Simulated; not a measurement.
# Hg: one candidate of a structure search, part 2 of 4

The task: take a trial cell of Hg to zero force and stress, then test the end with a random kick.

DFT PBE, scalar-relativistic, plane waves, PAW.

## 4. Full relaxation

The end of the coarse run is the new start.

Input file input.yaml:

```yaml
crystal:
  lattice:
    - [3.2736484113, 0.0, 0.0]
    - [0.0, 3.2736484113, 0.0]
    - [0.0, 0.0, 29.82744976]
  atoms:
    - { symbol: Hg, position: [0.5, 0.5, 0.243240648] }
    - { symbol: Hg, position: [0.5, 0.5, 0.3602303207] }
  periodic: [true, true, false]
basis:
  ecutwfc: 420
kpoints:
  mp_grid: { grid: [16, 16, 1] }
hamiltonian:
  xc: pbe
scf:
  occupations: { method: gaussian, width: 0.1 }
output:
  forces: true
  stress: true
  eigenvalues: true
  write_density: true
  write_potential: true
  elf: true
  volumetric_format: npy
relax:
  adjacent_minimum: "off"
  f_tol: 0.01
  max_steps: 80
  cell: { stress_2d_tol: 0.02 }
```

On the command line:

```console
dft run input.yaml --threads 1 --pin off --max-ram 2048MiB --backend cpu --events-out ev --progress --plain --runs-dir out
```

The log of the run (excerpt; [...] marks lines left out):

```text
Warning: RAYON_NUM_THREADS=1 ignored (pool sized by the plan → 1); use --threads N
[...]
Pseudopotentials: kind: paw
Pseudopotential: Hg, paw, valence charge 20, recommended cutoff 420 eV (normal), Hg.paw
Functional definition: PBE
[...]
Crystal: 2 atoms, lattice volume = 319.654 Å³
Basis set: ecut = 420 eV, 6323 PW (Γ), exchange–correlation on 48×48×400 points (8 copies of the dense FFT grid, shifted against one another)
[...]
--- Relaxed structure (10 steps of the walk, 8 accepted, 1 SCFs on fresh bases) ---
  F+E_penalty+E_count = -27626.73455999 eV   max|allowed force component| = 3.162e-4 eV/Å   (the final SCF, on the basis selected at the relaxed cell)
  cell:  # Å, volume = 303.7409 Å³
    - [3.19112315378441, 2.0747302588891405e-34, 0.0]
    - [2.0747302588891405e-34, 3.19112315378441, 0.0]
    - [0.0, 0.0, 29.82744976]
  atoms:
    - { symbol: Hg, position: [0.5, 0.5, 0.24605022813306043] }
    - { symbol: Hg, position: [0.5, 0.5, 0.35742074056693945] }
```

Wall time 3.6 min (1 thread of Arm Neoverse V1, shared host); peak memory 0.61 GiB.

The steps of the relaxation:

```csv
step,energy from step 1 (eV/cell),largest force component (eV/Å),area (Å²)
1,0.0000,0.0409,10.717
2,-0.0013,0.0341,10.708
3,-0.0034,0.0201,10.643
4,-0.0039,0.0025,10.634
5,-0.0047,0.0011,10.506
6,-0.0040,0.0313,9.937
7,-0.0053,0.0019,10.406
8,-0.0063,0.0032,10.236
9,-0.0055,0.0021,9.975
10,-0.0064,0.0003,10.183
11,-0.0056,0.0003,10.183
```

Step 1 is the start. The plane-wave basis is chosen anew at step 11, where the geometry repeats and the energy can jump. Not accepted: steps 6, 9.

```
                                                 before            after
                                 a (Å)            3.274            3.191
                                 b (Å)            3.274            3.191
                                 γ (°)             90.0             90.0
                        area (Å²/atom)             5.36             5.09
thickness between outermost nuclei (Å)             3.49             3.32
                 shortest distance (Å)            3.274            3.191
                           layer group  p4/mmm (No. 61)  p4/mmm (No. 61)
```

Density in a lattice plane of the grid's cell (edges 3.19 and 29.83 Å, at 0.500 of the third edge), which holds Hg.

Ten even steps from '0' (0.00 e/Å³) to '9' (16.32 e/Å³):
```
000000
000000
000000
000000
000000
000000
000000
000000
000000
000000
000000
000000
003830
000000
004940
000000
000000
000000
000000
000000
```
Columns run along the first of these edges and rows up along the second, over one cell in 6 and 20 even steps from the bottom left corner. Atoms in the plane (fractional): Hg at (0.50, 0.25), Hg at (0.50, 0.36).

ELF in the same plane.

Values, 12 rows by 6 columns:
```
0.00 0.00 0.00 0.00 0.00 0.00
0.00 0.00 0.00 0.00 0.00 0.00
0.00 0.00 0.00 0.00 0.00 0.00
0.00 0.00 0.00 0.00 0.00 0.00
0.00 0.00 0.00 0.00 0.00 0.00
0.00 0.00 0.00 0.00 0.00 0.00
0.04 0.13 0.26 0.29 0.26 0.13
0.13 0.30 0.42 0.48 0.42 0.30
0.16 0.34 0.52 0.76 0.52 0.34
0.01 0.03 0.10 0.13 0.10 0.03
0.00 0.00 0.00 0.00 0.00 0.00
0.00 0.00 0.00 0.00 0.00 0.00
```
Columns run along the first of these edges and rows up along the second, over one cell in 6 and 12 even steps from the bottom left corner. Atoms in the plane (fractional): Hg at (0.50, 0.25), Hg at (0.50, 0.36).

Both are smooth fields of the valence electrons: close to the nuclei they are not physical.

## 5. Changed: mixing.algorithm anderson, mixing.beta 0.1, mixing.ndim 4

Input file input.yaml:

```yaml
crystal:
  lattice:
    - [3.1911231538, 0.0, 0.0]
    - [0.0, 3.1911231538, 0.0]
    - [0.0, 0.0, 29.82744976]
  atoms:
    - { symbol: Hg, position: [0.5, 0.5, 0.2460502281] }
    - { symbol: Hg, position: [0.5, 0.5, 0.3574207406] }
  periodic: [true, true, false]
basis:
  ecutwfc: 420
kpoints:
  mp_grid: { grid: [16, 16, 1] }
hamiltonian:
  xc: pbe
scf:
  occupations: { method: gaussian, width: 0.1 }
  mixing: { algorithm: anderson, beta: 0.1, ndim: 4 }
output:
  forces: true
  eigenvalues: true
  stress: true
```

On the command line:

```console
dft run input.yaml --threads 1 --pin off --max-ram 2048MiB --backend cpu --events-out ev --progress --plain --runs-dir out
```

The log of the run (excerpt; [...] marks lines left out):

```text
Warning: RAYON_NUM_THREADS=1 ignored (pool sized by the plan → 1); use --threads N
[...]
Pseudopotentials: kind: paw
Pseudopotential: Hg, paw, valence charge 20, recommended cutoff 420 eV (normal), Hg.paw
Functional definition: PBE
[...]
Crystal: 2 atoms, lattice volume = 303.741 Å³
Basis set: ecut = 420 eV, 5979 PW (Γ), exchange–correlation on 48×48×400 points (8 copies of the dense FFT grid, shifted against one another)
[...]
--- Forces (eV/Å), atoms counted from 1 ---
  atom   1  Hg    -0.00000000     0.00000000    -0.00032327
  atom   2  Hg    -0.00000000     0.00000000     0.00032327
[...]
--- 2D stress c σ (N/m, compression-positive) ---
        0.000127      -0.000000       0.000000
       -0.000000       0.000127       0.000000
        0.000000       0.000000       0.000000
  P = ½ c Tr σ = 0.0001 N/m
--- Band table (eV; the first three rows and the last of 45) ---
[... band rows left out ...]
[...]
  ° read free of the cell's end (the report's vacuum.weakly_bound_levels)
```

Run time: 25 s. Hardware: 1 thread of Arm Neoverse V1, shared host; peak memory 0.56 GiB.

| run | ending | energy change | gap (eV) | force (eV/Å) | cycles | time |
| --- | --- | --- | --- | --- | --- | --- |
| step 4 | converged | 0 | 0.00 | 0.00 | - | 3.6 min |
| variant | converged | 0.0 meV/atom | 0.00 | 0.00 | 11 | 25 s |

The changed mixing doesn't alter the result here (within 0.5 meV/atom).

## 6. Kick test: the unmoved cell on a coarse mesh

Input file input.yaml:

```yaml
crystal:
  lattice:
    - [6.3822463076, 0.0, 0.0]
    - [0.0, 3.1911231538, 0.0]
    - [0.0, 0.0, 29.82744976]
  atoms:
    - { symbol: Hg, position: [0.25, 0.5, 0.2460502281] }
    - { symbol: Hg, position: [0.75, 0.5, 0.2460502281] }
    - { symbol: Hg, position: [0.25, 0.5, 0.3574207406] }
    - { symbol: Hg, position: [0.75, 0.5, 0.3574207406] }
  periodic: [true, true, false]
basis:
  ecutwfc: 420
kpoints:
  mp_grid: { grid: [4, 6, 1] }
hamiltonian:
  xc: pbe
scf:
  occupations: { method: gaussian, width: 0.2 }
  lower_state_search: "off"
output:
  forces: true
  stress: true
  eigenvalues: true
```

On the command line:

```console
dft run input.yaml --threads 1 --pin off --max-ram 2048MiB --backend cpu --events-out ev --progress --plain --runs-dir out
```

The log of the run (excerpt; [...] marks lines left out):

```text
Warning: RAYON_NUM_THREADS=1 ignored (pool sized by the plan → 1); use --threads N
[...]
Pseudopotentials: kind: paw
Pseudopotential: Hg, paw, valence charge 20, recommended cutoff 420 eV (normal), Hg.paw
Functional definition: PBE
[...]
Crystal: 4 atoms, lattice volume = 607.482 Å³
Basis set: ecut = 420 eV, 11897 PW (Γ), exchange–correlation on 90×48×400 points (8 copies of the dense FFT grid, shifted against one another)
[...]
  atom   2  Hg    -0.00000000     0.00000000     0.04168468
  atom   3  Hg    -0.00000000    -0.00000000    -0.04168468
  atom   4  Hg    -0.00000000    -0.00000000    -0.04168468
[...]
--- 2D stress c σ (N/m, compression-positive) ---
       -0.338576       0.000000       0.000000
        0.000000      -0.201857       0.000000
        0.000000       0.000000       0.000000
  P = ½ c Tr σ = -0.2702 N/m
--- Band table (eV; the first three rows and the last of 12) ---
[...]
  ° read free of the cell's end (the report's vacuum.weakly_bound_levels)
```

It took 29 s on 1 thread of Arm Neoverse V1, shared host; peak memory 0.71 GiB.

The cell holds 4 atoms, 2 times the relaxed one.

(Part 2 of 4 ends here.)
